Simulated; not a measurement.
# Au(CO)(CN) (C₂AuNO): an energy map over two coordinates

A grid of calculations on Au(CO)(CN) (C2AuNO), to see where the energy is lowest and how it rises around there.

Program: an electronic-structure code. Level of theory: RHF/def2-TZVP. These are calculated values, not measurements.

**1. The system as given**

5 atoms, charge 0, spin multiplicity 1.

Atoms are counted from 1 here; the program's logs count them from 0.

Bond lengths: Au1–C2 1.940 Å, Au1–C4 1.985 Å, C2–O3 1.145 Å, C4–N5 1.177 Å. Angles: C2–Au1–C4 180.0°, Au1–C2–O3 180.0°, Au1–C4–N5 180.0°.

Geometry (Å):

```xyz
5
C2AuNO
Au    0.00028    0.00050    0.02416
C     0.04093    0.02954    1.96381
O     0.06532    0.04628    3.10846
C    -0.04104   -0.02952   -1.95982
N    -0.06550   -0.04681   -3.13662
```

This geometry comes from a loose relaxation at PBE in a small basis, which is not shown.

**3. Plan of the scan**

- angle C2–Au1–C4 (carried through 180): 15 values from 140.0 to 220.0 °
- change of the bonds Au1–C2, Au1–C4, all alike: 15 values from −0.223 to 0.345 Å

Nothing else is relaxed (all other coordinates rigid). Energies count from the relaxed molecule at the same level. Points are written as (first, second).

(The set-up runs are not shown.)

**4. The run at (180.0°, 0.020 Å)**

Input file input.yaml:

```yaml
crystal:
  periodic: [false, false, false]
  atoms:
    - { symbol: Au, position_ang: [1.8e-05, 5.0e-05, 0.002714] }
    - { symbol: C, position_ang: [0.043074, 0.030785, 2.059024] }
    - { symbol: O, position_ang: [0.066071, 0.047091, 3.15451] }
    - { symbol: C, position_ang: [-0.042741, -0.03059, -2.041754] }
    - { symbol: "N", position_ang: [-0.066421, -0.04749, -3.174492] }
basis:
  gaussian: { orbitals: def2-TZVP }
hamiltonian:
  xc: hf
output:
  forces: true
```

On the command line:

```console
$ dft run input.yaml --threads 1 --pin off --max-ram 2560MiB --backend cpu --events-out ev --progress --plain --runs-dir out
```

Further runs follow: the other points that were computed.

What does the calculation give? Wanted: lowest point; highest computed point; dipole moment.

**Answer**, as computed:

```
               quantity                                                                               value
           lowest point                                                       (180.0°, 0.020 Å), 0.6 kJ/mol
 highest computed point                                     (140.0°, −0.223 Å), 193 kJ/mol above the lowest
      dipole moment (D)  6.49 at (140.0°, −0.223 Å) to 10.20 at (180.0°, 0.345 Å); 8.38 at the lowest point
time for the whole task                                                     16 min on 1 thread, shared host
```

**Reading.** The lowest computed point is at (180.0°, 0.020 Å), 0.6 kJ/mol from the relaxed molecule at the same level. The grid is coarse, so the lowest point of the scanned range may lie between grid points; coordinates that were held can hide deeper minima. The grid shows no well of another kind. The highest computed point, (140.0°, −0.223 Å), lies 193 kJ/mol above the lowest. Round the minimum the two coordinates are nearly uncoupled.

Hardware for the timed run behind this: one thread of Arm Neoverse N1. The machine was shared with other jobs. The program was a development build.
